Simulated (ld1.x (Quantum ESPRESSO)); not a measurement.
# An ultrasoft potential for holmium, from input to tests

Aim: build the potential from the settings below, then test how well it stands in for the atom: other configurations, scattering, ghost states and the plane-wave cutoff that it needs.

Program: ld1.x (Quantum ESPRESSO) 7.5. Reference atom: PBE, scalar-relativistic, spherical and spin-unpolarised. All values are calculated.

### 1 The design

Typed settings, in words:

| Property | Result |
| --- | --- |
| element | holmium (Ho, Z = 67) |
| type | ultrasoft |
| frozen core | [Kr] 4d10 |
| valence charge | 21 |
| reference configuration | 4f11 5s2 5p6 5d0 6s2 6p0 |
| partial waves | 5s (bound): rcut 1.65, rcutus 1.90 bohr; 6s (bound): rcut 1.65, rcutus 1.90 bohr; 5p (bound): rcut 2.20, rcutus 2.90 bohr; 6p (bound, empty): rcut 2.20, rcutus 2.90 bohr; 5d (bound, empty): rcut 3.55, rcutus 3.85 bohr; 5d channel at 0.5 Ry: rcut 3.55, rcutus 3.85 bohr; 4f (bound): rcut 0.95, rcutus 1.00 bohr; 4f channel at 5.15 Ry: rcut 0.95, rcutus 1.00 bohr |
| local potential | all-electron potential smoothed inside 3.75 bohr (lloc = -1) |
| core correction | not asked for |
| augmentation charge | PSQ, inside the norm-conserving radii |

The outer shells as boxes (Hund's rule for the drawing; the calculation is spin-unpolarised):

```
[Kr] core
4d [↑↓][↑↓][↑↓][↑↓][↑↓]
4f [↑↓][↑↓][↑↓][↑↓][↑ ][↑ ][↑ ]
5s [↑↓]
5p [↑↓][↑↓][↑↓]
5d [  ][  ][  ][  ][  ]
6s [↑↓]
6p [  ][  ][  ]
```

An earlier all-electron run gives the scale for the radii.

All-electron outer shells of the reference configuration (PBE, scalar-relativistic, ld1.x):

```tsv
shell	level (eV)	outermost node (bohr)	outermost maximum (bohr)
4p	-302.99	0.27	0.51
4d	-159.15	0.25	0.53
5s	-50.38	0.61	1.14
5p	-25.87	0.66	1.29
6s	-3.79	1.55	3.43
4f	-3.14	–	0.53
6p	-1.15	1.90	4.75
5d	-1.04	0.75	2.11
```

### 2 Generation

Contents of Ho.in:

```
 &input
   title='Ho', zed=67., rel=1, dft='PBE', iswitch=3,
   config='[Xe] 4f11 5d0 6s2 6p0',
   nld=4, rlderiv=4.20, eminld=-6.0, emaxld=5.0, deld=0.02
 /
 &inputp
   pseudotype=3, tm=.true., lloc=-1, rcloc=3.75,
   nlcc=.false.,
   which_augfun='PSQ', rmatch_augfun_nc=.true.,
   file_pseudopw='Ho.UPF', file_wfcaegen='ae.wfc', file_wfcncgen='nc.wfc', file_beta='beta', file_chi='chi', file_wfcusgen='us.wfc'
 /
8
5S  1  0   2.00   0.00  1.65  1.90  0.0
6S  2  0   2.00   0.00  1.65  1.90  0.0
5P  2  1   6.00   0.00  2.20  2.90  0.0
6P  3  1   0.00   0.00  2.20  2.90  0.0
5D  3  2   0.00   0.00  3.55  3.85  0.0
5D  3  2   0.00   0.50  3.55  3.85  0.0
4F  4  3  11.00   0.00  0.95  1.00  0.0
4F  4  3   0.00   5.15  0.95  1.00  0.0
 &test
   configts(1)='4f11 5s2 5p6 5d0 6s2 6p0'
 /
```

Command:

```sh
$ ld1.x < Ho.in > Ho.out
```

What the program wrote to Ho.out (without the banner and most projector matrices):

```text
     Program LD1 v.7.5
     --------------------------- All-electron run ----------------------------

     Ho
     scalar relativistic calculation

     atomic number is 67.00
     dft =PBE   lsd =0 sic =0 latt =0  beta=0.20 tr2=1.0E-14
     Exchange-correlation= PBE
                           (   1   4   3   4   0   0   0)
     mesh =1265 r(mesh) =  99.01857 a.u. xmin = -7.00 dx = 0.01250
     1 Ry =  13.60569312 eV, c = 137.03599908

     n l     nl                  e(Ry)          e(Ha)          e(eV)
     1 0     1S 1( 2.00)     -4079.2450     -2039.6225    -55500.9551
     2 0     2S 1( 2.00)      -682.3114      -341.1557     -9283.3201
     2 1     2P 1( 6.00)      -604.4129      -302.2064     -8223.4560
     3 0     3S 1( 2.00)      -152.3901       -76.1951     -2073.3734
     3 1     3P 1( 6.00)      -128.5900       -64.2950     -1749.5567
     4 0     4S 1( 2.00)       -30.0998       -15.0499      -409.5280
     4 1     4P 1( 6.00)       -22.2694       -11.1347      -302.9907
     3 2     3D 1(10.00)       -98.4148       -49.2074     -1339.0017
     5 0     5S 1( 2.00)        -3.7025        -1.8513       -50.3753
     5 1     5P 1( 6.00)        -1.9011        -0.9505       -25.8656
     4 2     4D 1(10.00)       -11.6975        -5.8488      -159.1532
     4 3     4F 1(11.00)        -0.2309        -0.1155        -3.1421
     5 2     5D 1( 0.00)        -0.0766        -0.0383        -1.0416
     6 0     6S 1( 2.00)        -0.2784        -0.1392        -3.7880
     6 1     6P 1( 0.00)        -0.0843        -0.0421        -1.1463

     final scf error:  9.4E-15 reached in  24 iterations

     Etot =  -25232.704068 Ry,  -12616.352034 Ha, -343308.428208 eV

     Ekin =   27292.082600 Ry,   13646.041300 Ha,  371327.700542 eV
     Encl =  -61840.447780 Ry,  -30920.223890 Ha, -841382.155078 eV
     Eh   =    9856.161961 Ry,    4928.080980 Ha,  134099.915006 eV
     Exc  =    -540.500848 Ry,    -270.250424 Ha,   -7353.888677 eV

     normalization and overlap integrals

     s(1S/1S) =  1.000000  <r> =   0.0207  <r2> =    0.0006  r(max) =   0.0132
     s(2S/2S) =  1.000000  <r> =   0.0881  <r2> =    0.0092  r(max) =   0.0749
     s(2P/2P) =  1.000000  <r> =   0.0781  <r2> =    0.0074  r(max) =   0.0605
     s(3S/3S) =  1.000000  <r> =   0.2298  <r2> =    0.0604  r(max) =   0.2113
     s(3P/3P) =  1.000000  <r> =   0.2289  <r2> =    0.0607  r(max) =   0.2086
     s(4S/4S) =  1.000000  <r> =   0.5188  <r2> =    0.3038  r(max) =   0.4821
     s(4P/4P) =  1.000000  <r> =   0.5501  <r2> =    0.3443  r(max) =   0.5068
     s(3D/3D) =  1.000000  <r> =   0.2079  <r2> =    0.0507  r(max) =   0.1687
     s(5S/5S) =  1.000000  <r> =   1.2768  <r2> =    1.8375  r(max) =   1.1420
     s(5P/5P) =  1.000000  <r> =   1.5214  <r2> =    2.6430  r(max) =   1.2941
     s(4D/4D) =  1.000000  <r> =   0.5964  <r2> =    0.4131  r(max) =   0.5261
     s(4F/4F) =  1.000001  <r> =   0.8561  <r2> =    1.0316  r(max) =   0.5261
     s(5D/5D) =  1.000000  <r> =   3.5967  <r2> =   16.9538  r(max) =   2.1071
     s(6S/6S) =  1.000000  <r> =   4.0657  <r2> =   18.8738  r(max) =   3.4308
     s(6P/6P) =  1.000000  <r> =   5.9222  <r2> =   40.6555  r(max) =   4.7484

     ------------------------ End of All-electron run ------------------------

     --------------------- Generating US pseudopotential ---------------------

      Generating local potential from pseudized AE potential:
      Matching radius rcloc =   3.7500

      Local pseudo, rcloc= 3.745 Estimated cut-off energy=     1.69 Ry
      Wfc-us  5S rcutus= 1.907  Estimated cut-off energy=    14.84 Ry
      Wfc-us  6S rcutus= 1.907  Estimated cut-off energy=    29.15 Ry
      Wfc-us  5P rcutus= 2.916  Estimated cut-off energy=    10.32 Ry
      Wfc-us  6P rcutus= 2.916  Estimated cut-off energy=    19.39 Ry
      Wfc-us  5D rcutus= 3.839  Estimated cut-off energy=     7.73 Ry
      Wfc-us  5D rcutus= 3.839  Estimated cut-off energy=    14.10 Ry
      Wfc-us  4F rcutus= 0.995  Estimated cut-off energy=   158.61 Ry
      Wfc-us  4F rcutus= 0.995  Estimated cut-off energy=   256.88 Ry

      Problem with multipole  6  2:  8  3 l3=  3      0.0000957

     Q pseudized with Bessel functions
     Expected ecutrho=     673.5375 due to l1=  3   l2=  3

     ------------------- End of pseudopotential generation -------------------

     [... the all-electron block is printed once more ...]


     Computing logarithmic derivative in   4.21680
     Computing logarithmic derivative in   4.21680
     Computing the partial wave expansion
     R is outside the sphere for l=    0 j= 0.00
     R is outside the sphere for l=    0 j= 0.00
     R is outside the sphere for l=    1 j= 0.00
     R is outside the sphere for l=    1 j= 0.00
     R is outside the sphere for l=    2 j= 0.00
     R is outside the sphere for l=    2 j= 0.00
     R is outside the sphere for l=    3 j= 0.00
     R is outside the sphere for l=    3 j= 0.00

     ---------------------- Testing the pseudopotential ----------------------

     Ho
     scalar relativistic calculation

     atomic number is 67.00   valence charge is 21.00
     dft =PBE   lsd =0 sic =0 latt =0  beta=0.20 tr2=1.0E-14
     mesh =1265 r(mesh) =  99.01857 xmin = -7.00 dx = 0.01250

     n l     nl             e AE (Ry)        e PS (Ry)    De AE-PS (Ry)
     4 3     4F   1(11.00)       -0.23094       -0.23092       -0.00002
     1 0     5S   1( 2.00)       -3.70252       -3.70249       -0.00002
     2 1     5P   1( 6.00)       -1.90109       -1.90107       -0.00002
     3 2     5D   1( 0.00)       -0.07655       -0.07655       -0.00001
     2 0     6S   1( 2.00)       -0.27842       -0.27841       -0.00000
     3 1     6P   1( 0.00)       -0.08425       -0.08425       -0.00000

     eps = 9.3E-15  iter = 10

     Etot =  -25232.704068 Ry,  -12616.352034 Ha, -343308.428208 eV
     Etotps =  -345.255358 Ry,    -172.627679 Ha,   -4697.438447 eV

     Ekin =     165.827173 Ry,      82.913586 Ha,    2256.193622 eV
     Encl =    -654.433640 Ry,    -327.216820 Ha,   -8904.023278 eV
     Ehrt =     333.720753 Ry,     166.860376 Ha,    4540.502149 eV
     Ecxc =     -33.888988 Ry,     -16.944494 Ha,    -461.083166 eV
     Epseu=    -156.480655 Ry,     -78.240328 Ha,   -2129.027774 eV

     ---------------------- End of pseudopotential test ----------------------
```

Run time: 1.6 s. Hardware: 1 thread of Neoverse-V1, shared host. This counts the later configuration tests of the new file too.

Partial waves on a coarse radial grid (AE all-electron, PS pseudo):

```tsv
r (bohr)	6p AE	6p PS	4f AE	4f PS
0.192	0.0586	0.0391	0.4202	0.0269
0.385	-0.0909	0.1459	1.0027	0.2922
0.578	-0.0446	0.2904	1.0910	0.7530
0.770	0.0730	0.4316	0.9603	0.9273
0.962	0.1506	0.5322	0.7933	0.7934
1.155	0.1732	0.5666	0.6433	0.6433
1.348	0.1541	0.5266	0.5206	0.5206
1.540	0.1098	0.4245	0.4231	0.4231
1.732	0.0528	0.2850	0.3460	0.3460
1.925	-0.0092	0.1361	0.2845	0.2845
2.118	-0.0708	0.0030	0.2357	0.2357
2.310	-0.1289	-0.1010	0.1970	0.1970
2.502	-0.1824	-0.1760	0.1658	0.1658
2.695	-0.2309	-0.2305	0.1405	0.1405
2.888	-0.2740	-0.2740	0.1199	0.1199
3.080	-0.3117	-0.3117	0.1030	0.1030
3.272	-0.3443	-0.3443	0.0891	0.0891
3.465	-0.3721	-0.3721	0.0774	0.0774
3.658	-0.3952	-0.3952	0.0675	0.0675
3.850	-0.4136	-0.4136	0.0591	0.0591
4.043	-0.4279	-0.4279	0.0519	0.0519
4.235	-0.4381	-0.4381	0.0458	0.0458
4.428	-0.4448	-0.4448	0.0404	0.0404
4.620	-0.4482	-0.4482	0.0357	0.0357
4.812	-0.4489	-0.4489	0.0316	0.0316
5.005	-0.4470	-0.4470	0.0280	0.0280
```

### 3 Testing the new file in other configurations

Contents of Ho.test.in:

```
 &input
   title='Ho', zed=67., rel=1, dft='PBE', iswitch=2,
   config='[Xe] 4f11 5d0 6s2 6p0'
 /
 &test
   file_pseudo='Ho.UPF', nconf=8,
   configts(1)='4f11 5s2 5p6 5d0 6s2 6p0',
   configts(2)='4f11 5s2 5p6 5d0 6s1 6p0',
   configts(3)='4f11 5s2 5p6 5d0 6s0 6p0',
   configts(4)='4f10 5s2 5p6 5d0 6s0 6p0',
   configts(5)='4f11 5s2 5p6 5d0 6s0 6p1',
   configts(6)='4f10 5s2 5p6 5d1 6s1 6p0',
   configts(7)='4f11 5s2 5p6 5d1 6s1 6p0',
   configts(8)='4f11 5s1 5p6 5d0 6s2 6p0'
 /
```

Command:

```sh
$ ld1.x < Ho.test.in > Ho.test.out
```

Ho.test.out, the pseudopotential blocks:

```text
     ---------------------- Testing the pseudopotential ----------------------

     Ho
     scalar relativistic calculation

     atomic number is 67.00   valence charge is 21.00
     dft =PBE   lsd =0 sic =0 latt =0  beta=0.20 tr2=1.0E-14
     mesh =1265 r(mesh) =  99.01857 xmin = -7.00 dx = 0.01250

     n l     nl             e AE (Ry)        e PS (Ry)    De AE-PS (Ry)
     4 3     4F   1(11.00)       -0.23094       -0.23092       -0.00002
     1 0     5S   1( 2.00)       -3.70252       -3.70249       -0.00002
     2 1     5P   1( 6.00)       -1.90109       -1.90107       -0.00002
     3 2     5D   1( 0.00)       -0.07655       -0.07655       -0.00001
     2 0     6S   1( 2.00)       -0.27842       -0.27841       -0.00000
     3 1     6P   1( 0.00)       -0.08425       -0.08425       -0.00000

     eps = 9.9E-15  iter = 10

     Etot =  -25232.704068 Ry,  -12616.352034 Ha, -343308.428208 eV
     Etotps =  -345.255357 Ry,    -172.627678 Ha,   -4697.438432 eV

     Ekin =     165.827174 Ry,      82.913587 Ha,    2256.193635 eV
     Encl =    -654.433640 Ry,    -327.216820 Ha,   -8904.023274 eV
     Ehrt =     333.720752 Ry,     166.860376 Ha,    4540.502144 eV
     Ecxc =     -33.888988 Ry,     -16.944494 Ha,    -461.083166 eV
     Epseu=    -156.480655 Ry,     -78.240328 Ha,   -2129.027773 eV

     ---------------------- End of pseudopotential test ----------------------
```

7 tests gave no usable energy difference (4f11 5s2 5p6 5d0 6s1 6p0; 4f11 5s2 5p6 5d0 6s0 6p0; 4f10 5s2 5p6 5d0 6s0 6p0; 4f11 5s2 5p6 5d0 6s0 6p1; others); the test run stopped with "negative rho".

### 4 Does it scatter like the atom?

Taken from the files of the generation run. The phase is arctan(r·u′/u) with u = r·R, unwrapped, with energies in Ry. A pole is an energy at which the radial function vanishes at the test radius. The pseudo phase is shifted by a multiple of π to meet the all-electron one at the reference energy. Levels narrower than the energy grid can be missing from the poles. The last column is the largest difference on the grid between −1 and +1 Ry.

| channel | radius (bohr) | reference (Ry) | poles AE | poles PS | window around the reference with phases within 0.05 rad (Ry) | largest difference near zero (rad) |
| --- | --- | --- | --- | --- | --- | --- |
| s | 4.22 | -0.28 | -3.71, 0.30, 3.51 | -3.71, 0.30, 3.55 | below 1.5 | 0.002 |
| p | 4.22 | -0.08 | -1.89, 0.97, 4.42 | -1.89, 0.98, 4.42 | the whole range | 0.000 |
| d | 4.22 | -0.08 | 0.14, 2.31 | 0.14, 2.30 | below 3.6 | 0.000 |
| f | 4.22 | -0.23 | -0.23, 1.74, 4.43 | -0.23, 1.89, 4.46 | below 0.5 | 0.230 |

Phases (rad) along the scan:

```tsv
E (Ry)	f AE	f PS	p AE	p PS
-6.00	1.476	1.476	1.471	1.471
-5.48	1.472	1.472	1.466	1.466
-4.96	1.468	1.468	1.461	1.461
-4.44	1.462	1.462	1.454	1.454
-3.92	1.456	1.456	1.446	1.446
-3.40	1.448	1.448	1.436	1.436
-2.88	1.439	1.439	1.422	1.422
-2.36	1.427	1.427	1.403	1.403
-1.84	1.411	1.411	-1.730	-1.730
-1.32	1.388	1.389	-1.798	-1.798
-0.80	1.353	1.354	-1.886	-1.886
-0.28	1.259	1.262	-2.204	-2.204
0.24	-2.008	-1.994	-4.188	-4.187
0.76	-3.139	-2.908	-4.649	-4.648
1.28	-4.516	-4.450	-4.782	-4.782
1.80	-4.729	-4.689	-4.917	-4.916
2.32	-4.886	-4.823	-5.437	-5.424
2.84	-5.684	-5.176	-7.453	-7.447
3.36	-7.606	-7.515	-7.721	-7.719
3.88	-7.779	-7.768	-7.803	-7.803
4.40	-7.850	-7.848	-7.852	-7.852
4.92	-7.906	-7.906	-7.893	-7.893
```

### 5 Plane-wave convergence, by spherical Bessel functions

A separate test, outside the generator: the pseudo-atom's Hamiltonian at the reference potential is diagonalised in spherical Bessel functions j_l(qr) that vanish at 20 bohr, with q² up to the cutoff.

All-electron valence levels (Ry): 5s -3.7025, 6s -0.2784, 5p -1.9011, 6p -0.0843, 5d -0.0766, 4f -0.2309. The lowest levels of each channel (Ry) by cutoff; the last column sums, over occupied levels, occupation times the distance from the level at 400 Ry. A positive value at high cutoff is not a bound level.

```tsv
cutoff (Ry)	s #1	s #2	p #1	p #2	d #1	f #1	Σ f·Δε (mRy)
8	-3.6270	-0.2511	-1.8988	-0.0590	-0.0764	0.0956	3811.6
18	-3.7022	-0.2771	-1.9011	-0.0837	-0.0765	0.0956	3595.4
35	-3.7025	-0.2783	-1.9011	-0.0841	-0.0765	0.0955	3591.9
55	-3.7025	-0.2783	-1.9011	-0.0842	-0.0765	0.0955	3591.4
90	-3.7025	-0.2784	-1.9011	-0.0842	-0.0765	-0.0481	2011.7
140	-3.7025	-0.2784	-1.9011	-0.0842	-0.0765	-0.2276	37.4
200	-3.7025	-0.2784	-1.9011	-0.0842	-0.0765	-0.2301	9.9
230	-3.7025	-0.2784	-1.9011	-0.0842	-0.0765	-0.2307	3.0
400	-3.7025	-0.2784	-1.9011	-0.0842	-0.0765	-0.2310	0.0
```

The sum stays within 10 mRy from 200 Ry and within 1 mRy only somewhere over 300 Ry. The sum leaves out empty levels, which can need more. Ghost test: no level below the all-electron spectrum of its channel (s, p, d, f tested).

### 6 What came out

| quantity | value |
| --- | --- |
| cutoffs for 10 and 1 mRy, occupied levels | 200 Ry and over 300 Ry |
| bound ghosts | none found |
| configuration tests | no usable energy difference |
| largest phase difference near zero energy, channels read | 0.230 rad |
| lowest eigenvalue of the overlap (Bessel basis) | 0.077 (p) |
| density cutoff estimated by the generator | 674 Ry |

**Reading.** The test run broke off, so later configurations gave nothing; no test gave an energy difference. It counts as very hard, with 200 Ry needed at the looser tolerance. The tighter tolerance needs over 300 Ry, and converged work needs a cutoff nearer that. The slowest occupied level is 4f: taken alone it needs 200 Ry to come within 1 mRy, against 21 Ry for 6s. It is free of bound ghosts as far as tested. Of the channels read, f scatters worst near zero energy, by up to 0.23 rad. All of this concerns the isolated atom, not yet a solid.
